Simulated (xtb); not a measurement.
# C2H5FOSi (SMILES FC1C[SiH2]O1): GFN2-xTB, part 2 of 2

xtb 6.7.1.

## (3) The triplet: a structure relaxation at GFN2-xTB

mol.xyz

```xyz
10
start
F     -1.88709     0.27140    -0.95752
C     -1.03148     0.27608     0.10611
C      0.35063     0.80980    -0.25970
Si     0.90906    -0.96696     0.17344
O     -0.73281    -1.04011     0.47285
H     -1.55773     0.79084     0.91802
H      0.39963     1.11254    -1.30059
H      0.67463     1.63231     0.36817
H      1.30906    -1.81915    -0.93460
H      1.64921    -1.11796     1.41663
```

On the command line:

```sh
xtb mol.xyz -o vtight --dipole -c 0 -u 2 --parallel 1 > xtb.out
```

Standard output:

```text
* xtb version 6.7.1
   ID    Z sym.   atoms
    1    9 F      1
    2    6 C      2, 3
    3   14 Si     4
    4    8 O      5
    5    1 H      6-10

           -------------------------------------------------
          |                Calculation Setup                |
           -------------------------------------------------

          program call               : xtb mol.xyz -o vtight --dipole -c 0 -u 2 --parallel 1
          coordinate file            : mol.xyz
          omp threads                :                     1

           -------------------------------------------------
          |                 G F N 2 - x T B                 |
           -------------------------------------------------

      * Hamiltonian:
        H0-scaling (s, p, d)           1.850000    2.230000    2.230000
        zeta-weighting                 0.500000
      * Dispersion:
        s8                             2.700000
        a1                             0.520000
        a2                             5.000000
        s9                             5.000000
      * Repulsion:
        kExp                           1.500000    1.000000
        rExp                           1.000000
      * Coulomb:
        alpha                          2.000000
        third order                    shell-resolved
        anisotropic                    true
        a3                             3.000000
        a5                             4.000000
        cn-shift                       1.200000
        cn-exp                         4.000000
        max-rad                        5.000000

          ...................................................
          :                      SETUP                      :
          :.................................................:
          :  # basis functions                  31          :
          :  # atomic orbitals                  30          :
          :  # shells                           16          :
          :  # electrons                        30          :
          :  max. iterations                   250          :
          :  Hamiltonian                  GFN2-xTB          :
          :  restarted?                      false          :
          :  GBSA solvation                  false          :
          :  PC potential                    false          :
          :  electronic temp.          300.0000000     K    :
          :  accuracy                    1.0000000          :
          :  -> integral cutoff          0.2500000E+02      :
          :  -> integral neglect         0.1000000E-07      :
          :  -> SCF convergence          0.1000000E-05 Eh   :
          :  -> wf. convergence          0.1000000E-03 e    :
          :  Broyden damping             0.4000000          :
          :  net charge                          0          :
          :  unpaired electrons                  2          :
          ...................................................

 iter      E             dE          RMSdq      gap      omega  full diag
   1    -17.2445118 -0.172445E+02  0.827E+00    1.10       0.0  T
   2    -17.2525724 -0.806062E-02  0.499E+00    1.18       1.0  T
   3    -17.2384642  0.141082E-01  0.407E+00    1.05       1.0  T
[... 14 lines of this table left out ...]
  18    -17.3053674 -0.414868E-09  0.250E-04    1.25     126.4  T

   *** convergence criteria satisfied after 18 iterations ***

         #    Occupation            Energy/Eh            Energy/eV
      -------------------------------------------------------------
         1        2.0000           -0.8291539             -22.5624
       ...           ...                  ...                  ...
        10        2.0000           -0.4975625             -13.5394
        11        2.0000           -0.4886678             -13.2973
        12        2.0000           -0.4737988             -12.8927
[... 8 lines of this table left out ...]
        21                          0.0474537               1.2913
       ...                                ...                  ...
        30                          0.7133375              19.4109
      -------------------------------------------------------------
                  HL-Gap            0.0459585 Eh            1.2506 eV
             Fermi-level           -0.3041060 Eh           -8.2751 eV

 transition dipole moment (au) for excitation:          15          16
     X       Y       Z
   0.2534  -0.6567   0.1329  total (au/Debye):    0.716   1.821
 dE (eV)             :    5.891
 oscillator strength :  0.10473E+00

 SCC (total)                   0 d,  0 h,  0 min,  0.006 sec
 SCC setup                      ...        0 min,  0.000 sec (  1.035%)
 Dispersion                     ...        0 min,  0.000 sec (  0.607%)
 classical contributions        ...        0 min,  0.000 sec (  0.241%)
 integral evaluation            ...        0 min,  0.001 sec ( 11.327%)
 iterations                     ...        0 min,  0.003 sec ( 50.380%)
 molecular gradient             ...        0 min,  0.001 sec ( 22.200%)
 printout                       ...        0 min,  0.001 sec ( 14.068%)

[... 3 lines left out ...]
         :: total energy             -17.183513451401 Eh    ::
[... 40 lines left out ...]
          :   grad. convergence          0.2000000E-03 Eh/α :
[... 43 lines left out ...]
 * total energy  :   -17.2012596 Eh     change       -0.1774612E-01 Eh
[... 33 lines left out ...]
 * total energy  :   -17.2379320 Eh     change       -0.1058305E-01 Eh
[... 33 lines left out ...]
 * total energy  :   -17.2510577 Eh     change       -0.5004149E-02 Eh
[... 33 lines left out ...]
 * total energy  :   -17.2570253 Eh     change       -0.2165586E-02 Eh
[... 33 lines left out ...]
 * total energy  :   -17.2586945 Eh     change       -0.6732076E-03 Eh
[... 33 lines left out ...]
 * total energy  :   -17.2596226 Eh     change       -0.3813928E-03 Eh
[... 33 lines left out ...]
 * total energy  :   -17.2606894 Eh     change       -0.5269717E-03 Eh
[... 33 lines left out ...]
 * total energy  :   -17.2614840 Eh     change       -0.1740367E-03 Eh
[... 37 lines left out ...]
 * total energy  :   -17.2616869 Eh     change       -0.6856250E-04 Eh
[... 37 lines left out ...]
 * total energy  :   -17.2617735 Eh     change       -0.2769604E-04 Eh
[... 45 lines left out ...]
 * total energy  :   -17.2617989 Eh     change       -0.1169699E-04 Eh
[... 33 lines left out ...]
 * total energy  :   -17.2618091 Eh     change       -0.3013534E-05 Eh
[... 34 lines left out ...]
 * total energy  :   -17.2618191 Eh     change       -0.5443171E-05 Eh
[... 34 lines left out ...]
 * total energy  :   -17.2618356 Eh     change       -0.8978535E-05 Eh
[... 35 lines left out ...]
 * total energy  :   -17.2616233 Eh     change        0.2385582E-03 Eh
[... 35 lines left out ...]
 * total energy  :   -17.2619008 Eh     change       -0.9232690E-05 Eh
[... 35 lines left out ...]
 * total energy  :   -17.2619371 Eh     change       -0.2787674E-04 Eh
[... 35 lines left out ...]
 * total energy  :   -17.2619479 Eh     change       -0.1932923E-03 Eh
[... 33 lines left out ...]
 * total energy  :   -17.2619663 Eh     change       -0.7602677E-05 Eh
[... 33 lines left out ...]
 * total energy  :   -17.2619012 Eh     change        0.7305465E-04 Eh
[... 36 lines left out ...]
 * total energy  :   -17.2620119 Eh     change       -0.6768994E-05 Eh
[... 47 lines left out ...]
 * total energy  :   -17.2620471 Eh     change       -0.7050929E-04 Eh
[... 32 lines left out ...]
 * total energy  :   -17.2620518 Eh     change       -0.1469047E-05 Eh
[... 34 lines left out ...]
 * total energy  :   -17.2620555 Eh     change       -0.2100598E-05 Eh
[... 35 lines left out ...]
 * total energy  :   -17.2620610 Eh     change       -0.3239087E-05 Eh
[... 35 lines left out ...]
 * total energy  :   -17.2620664 Eh     change       -0.1870688E-05 Eh
[... 35 lines left out ...]
 * total energy  :   -17.2620676 Eh     change       -0.2890735E-07 Eh
[... 33 lines left out ...]
 * total energy  :   -17.2620683 Eh     change       -0.1431571E-06 Eh
[... 32 lines left out ...]
 * total energy  :   -17.2620688 Eh     change       -0.1763305E-06 Eh
[... 33 lines left out ...]
 * total energy  :   -17.2620691 Eh     change       -0.1421268E-06 Eh
[... 20 lines left out ...]
   *** GEOMETRY OPTIMIZATION CONVERGED AFTER 61 ITERATIONS ***
[... 18 lines left out ...]
 final structure:
[... 53 lines left out ...]
          :  -> SCF convergence          0.1000000E-05 Eh   :
[... 11 lines left out ...]
   *** convergence criteria satisfied after 3 iterations ***
[... 16 lines left out ...]
 transition dipole moment (au) for excitation:          15          16
     X       Y       Z
   0.1740  -0.2827   0.0406  total (au/Debye):    0.334   0.850
 dE (eV)             :    1.944
 oscillator strength :  0.75341E-02

 SCC (total)                   0 d,  0 h,  0 min,  0.004 sec
 SCC setup                      ...        0 min,  0.000 sec (  1.116%)
 Dispersion                     ...        0 min,  0.000 sec (  0.491%)
 classical contributions        ...        0 min,  0.000 sec (  0.226%)
 integral evaluation            ...        0 min,  0.001 sec ( 17.875%)
 iterations                     ...        0 min,  0.001 sec ( 20.397%)
 molecular gradient             ...        0 min,  0.001 sec ( 36.795%)
 printout                       ...        0 min,  0.001 sec ( 22.916%)

         :::::::::::::::::::::::::::::::::::::::::::::::::::::
         ::                     SUMMARY                     ::
         :::::::::::::::::::::::::::::::::::::::::::::::::::::
         :: total energy             -17.262069175847 Eh    ::
         :: gradient norm              0.000032865053 Eh/a0 ::
         :: HOMO-LUMO gap              3.009751991874 eV    ::
         ::.................................................::
         :: SCC energy               -17.383948046017 Eh    ::
         :: -> isotropic ES            0.045936627264 Eh    ::
         :: -> anisotropic ES         -0.004570639418 Eh    ::
         :: -> anisotropic XC         -0.002390955333 Eh    ::
         :: -> dispersion             -0.005681450571 Eh    ::
         :: repulsion energy           0.121878870170 Eh    ::
         :: add. restraining           0.000000000000 Eh    ::
         :: total charge               0.000000000000 e     ::
         :::::::::::::::::::::::::::::::::::::::::::::::::::::

           -------------------------------------------------
          |                Property Printout                |
           -------------------------------------------------

    * Orbital Energies and Occupations

         #    Occupation            Energy/Eh            Energy/eV
      -------------------------------------------------------------
         1        2.0000           -0.8098885             -22.0382
       ...           ...                  ...                  ...
         4        2.0000           -0.6357259             -17.2990
         5        2.0000           -0.5892704             -16.0349
         6        2.0000           -0.5755357             -15.6611
[... 20 lines of this table left out ...]
        27                          0.3390668               9.2265
       ...                                ...                  ...
        30                          0.7782691              21.1778
      -------------------------------------------------------------
                  HL-Gap            0.1106064 Eh            3.0098 eV
             Fermi-level           -0.3102930 Eh           -8.4435 eV

     #   Z          covCN         q      C6AA      α(0)
     1   9 F        0.783    -0.276    12.052     4.101
     2   6 C        3.601     0.291    16.678     5.906
     3   6 C        2.834    -0.127    31.227     9.157
[... 6 lines of this table left out ...]
    10   1 H        0.922    -0.058     4.301     3.243

 Mol. C6AA /au·bohr⁶  :       1506.484851
 Mol. C8AA /au·bohr⁸  :      50649.947996
 Mol. α(0) /au        :         67.927022

Wiberg/Mayer (AO) data.
largest (>0.10) Wiberg bond orders for each atom

 ---------------------------------------------------------------------------
     #   Z sym  total        # sym  WBO       # sym  WBO       # sym  WBO
 ---------------------------------------------------------------------------
     1   9 F    0.987 --     2 C    0.868
     2   6 C    3.900 --     3 C    1.069     5 O    1.053     6 H    0.909
                             1 F    0.868
     3   6 C    3.163 --     2 C    1.069     8 H    0.982     7 H    0.980
     4  14 Si   2.848 --     5 O    1.028     9 H    0.895    10 H    0.889
     5   8 O    2.238 --     2 C    1.053     4 Si   1.028
[... 4 lines of this table left out ...]
    10   1 H    0.995 --     4 Si   0.889
 ---------------------------------------------------------------------------

Topologies differ in total number of bonds
Writing topology from bond orders to xtbtopo.mol

molecular dipole:
                 x           y           z       tot (Debye)
 q only:        0.874       0.281       0.203
   full:        0.309       0.387       0.297       1.468
molecular quadrupole (traceless):
                xx          xy          yy          xz          yz          zz
 q only:        1.689      -3.566       2.286      -1.614      -0.710      -3.975
  q+dip:       -0.356      -1.088       2.895      -2.529      -1.272      -2.539
   full:       -0.320      -2.421       3.652      -2.170      -1.233      -3.332

           -------------------------------------------------
          |                Geometry Summary                 |
           -------------------------------------------------

      molecular mass/u    :       92.1444823
   center of mass at/Å    :       -0.0051879      -0.3356724      -0.0237765
  moments of inertia/u·Å² :        0.6922002E+02   0.1842347E+03   0.2127681E+03
rotational constants/cm⁻¹ :        0.2435369E+00   0.9150087E-01   0.7923007E-01

 * 8 selected distances

     #   Z          #   Z                                           value/Å
     2   6 C        3   6 C                                       1.4687542
     2   6 C        5   8 O                                       1.3491138
     4  14 Si       5   8 O                                       1.6548204 (max)
     2   6 C        6   1 H                                       1.1110620
     3   6 C        7   1 H                                       1.0707945
     3   6 C        8   1 H                                       1.0703395 (min)
     4  14 Si       9   1 H                                       1.4536950
     4  14 Si      10   1 H                                       1.4485910

 * 5 distinct bonds (by element types)

   Z      Z             #   av. dist./Å        max./Å        min./Å
   1 H    6 C           3     1.0840653     1.1110620     1.0703395
   6 C    6 C           1     1.4687542     1.4687542     1.4687542
   6 C    8 O           1     1.3491138     1.3491138     1.3491138
   1 H   14 Si          2     1.4511430     1.4536950     1.4485910
   8 O   14 Si          1     1.6548204     1.6548204     1.6548204

optimized geometry written to: xtbopt.xyz

           -------------------------------------------------
          | TOTAL ENERGY              -17.262069175847 Eh   |
          | GRADIENT NORM               0.000032865053 Eh/α |
          | HOMO-LUMO GAP               3.009751991874 eV   |
           -------------------------------------------------

------------------------------------------------------------------------
------------------------------------------------------------------------
 total:
 * wall-time:     0 d,  0 h,  0 min,  0.243 sec
 *  cpu-time:     0 d,  0 h,  0 min,  0.243 sec
 * ratio c/w:     0.998 speedup
 SCF:
 * wall-time:     0 d,  0 h,  0 min,  0.007 sec
 *  cpu-time:     0 d,  0 h,  0 min,  0.007 sec
 * ratio c/w:     1.000 speedup
 ANC optimizer:
 * wall-time:     0 d,  0 h,  0 min,  0.229 sec
 *  cpu-time:     0 d,  0 h,  0 min,  0.229 sec
 * ratio c/w:     0.998 speedup
```

Standard error:

```text
normal termination of xtb
```

It also wrote xtbopt.xyz:

```text
10
 energy: -17.262069175847 gnorm: 0.000032865053 xtb: 6.7.1
F           -1.26694291196179       -0.31512782805361       -1.12660460142442
C           -0.79273943974952        0.35288072213468        0.02086363179765
C           -0.06008847863804        1.55616997425934       -0.39453513462802
Si           1.22066318669600       -1.42486603526155        0.38198498574148
O           -0.09592152393159       -0.50911953449798        0.78995925695580
H           -1.72776420802572        0.61841396846202        0.55908226738864
H           -0.50340904215312        2.21903791980108       -1.10914940544424
H            0.92393682807639        1.73212188072264       -0.01196275438579
H            0.94731309829349       -2.24715935098894       -0.78520922733387
H            1.43806249139395       -2.03356171657778        1.67838098133277
```

It took 0.27 s on 1 thread of Intel Xeon Platinum 8488C (Sapphire Rapids), shared host.

Step by step:

| step | energy from the first frame kept (eV) |
| --- | --- |
| 0 | 0.0000 |
| 3 | -1.4808 |
| 6 | -1.9414 |
| 9 | -2.0458 |
| 12 | -2.0857 |
| 15 | -2.1217 |
| 18 | -2.1288 |
| 21 | -2.1303 |
| 24 | -2.1307 |
| 27 | -2.1313 |
| 30 | -2.1328 |
| 33 | -2.1340 |
| 36 | -2.1346 |
| 39 | -2.1330 |
| 42 | -2.1351 |
| 45 | -2.1371 |
| 48 | -2.1373 |
| 51 | -2.1375 |
| 54 | -2.1376 |
| 57 | -2.1376 |
| 60 | -2.1376 |

After the run. Bond lengths: F1–C2 1.410 Å, C2–C3 1.469 Å, C2–O5 1.349 Å, Si4–O5 1.655 Å, C2–H6 1.111 Å, C3–H7 1.071 Å, C3–H8 1.070 Å, Si4–H9 1.454 Å, Si4–H10 1.449 Å. Some angles: F1–C2–C3 109.0°, F1–C2–O5 109.6°, C3–C2–O5 115.3°, C2–O5–Si4 128.6°, F1–C2–H6 103.0°, C3–C2–H6 111.2°, O5–C2–H6 108.1°, C2–C3–H7 119.3°, C2–C3–H8 119.5°, O5–Si4–H9 111.2°.

## (4) What came out

This closing draws on all 2 parts.

At GFN2-xTB:

```
                                                              quantity          value
                              run 1, GFN2-xTB: total energy at the end   -17.38682 Eh
                                        run 1, GFN2-xTB: dipole moment         3.07 D
                                          run 1, GFN2-xTB: HOMO energy      -11.32 eV
                                          run 1, GFN2-xTB: LUMO energy       -6.21 eV
                                        run 1, GFN2-xTB: HOMO–LUMO gap        5.11 eV
                                    run 1, GFN2-xTB: dispersion energy  -13.99 kJ/mol
                       run 1, GFN2-xTB: mean polarisability (D4 model)     55.4 bohr³
                                      triplet: total energy at the end   -17.26207 Eh
                                                triplet: dipole moment         1.47 D
                                  triplet: HOMO energy (partly filled)       -7.75 eV
                                                  triplet: LUMO energy       -4.74 eV
                                            triplet: dispersion energy  -14.92 kJ/mol
                               triplet: mean polarisability (D4 model)     67.9 bohr³
adiabatic energy of the triplet above the singlet (no zero-point term)       3.395 eV
```

In words: The method runs without spin polarisation, so open shells lack the exchange term that lowers high spin: such gaps come out too high and can have the wrong sign. The adiabatic energy of the triplet above the singlet (no zero-point term) is 3.39 eV (78 kcal/mol). The second species lost a bond as it relaxed, so this leads to another structure. The optimisation (run 1, GFN2-xTB) took 12 steps and changed the energy by -0.354 eV. The optimisation (triplet) took 61 steps and changed the energy by -2.138 eV. Bonds broke or formed on the way.
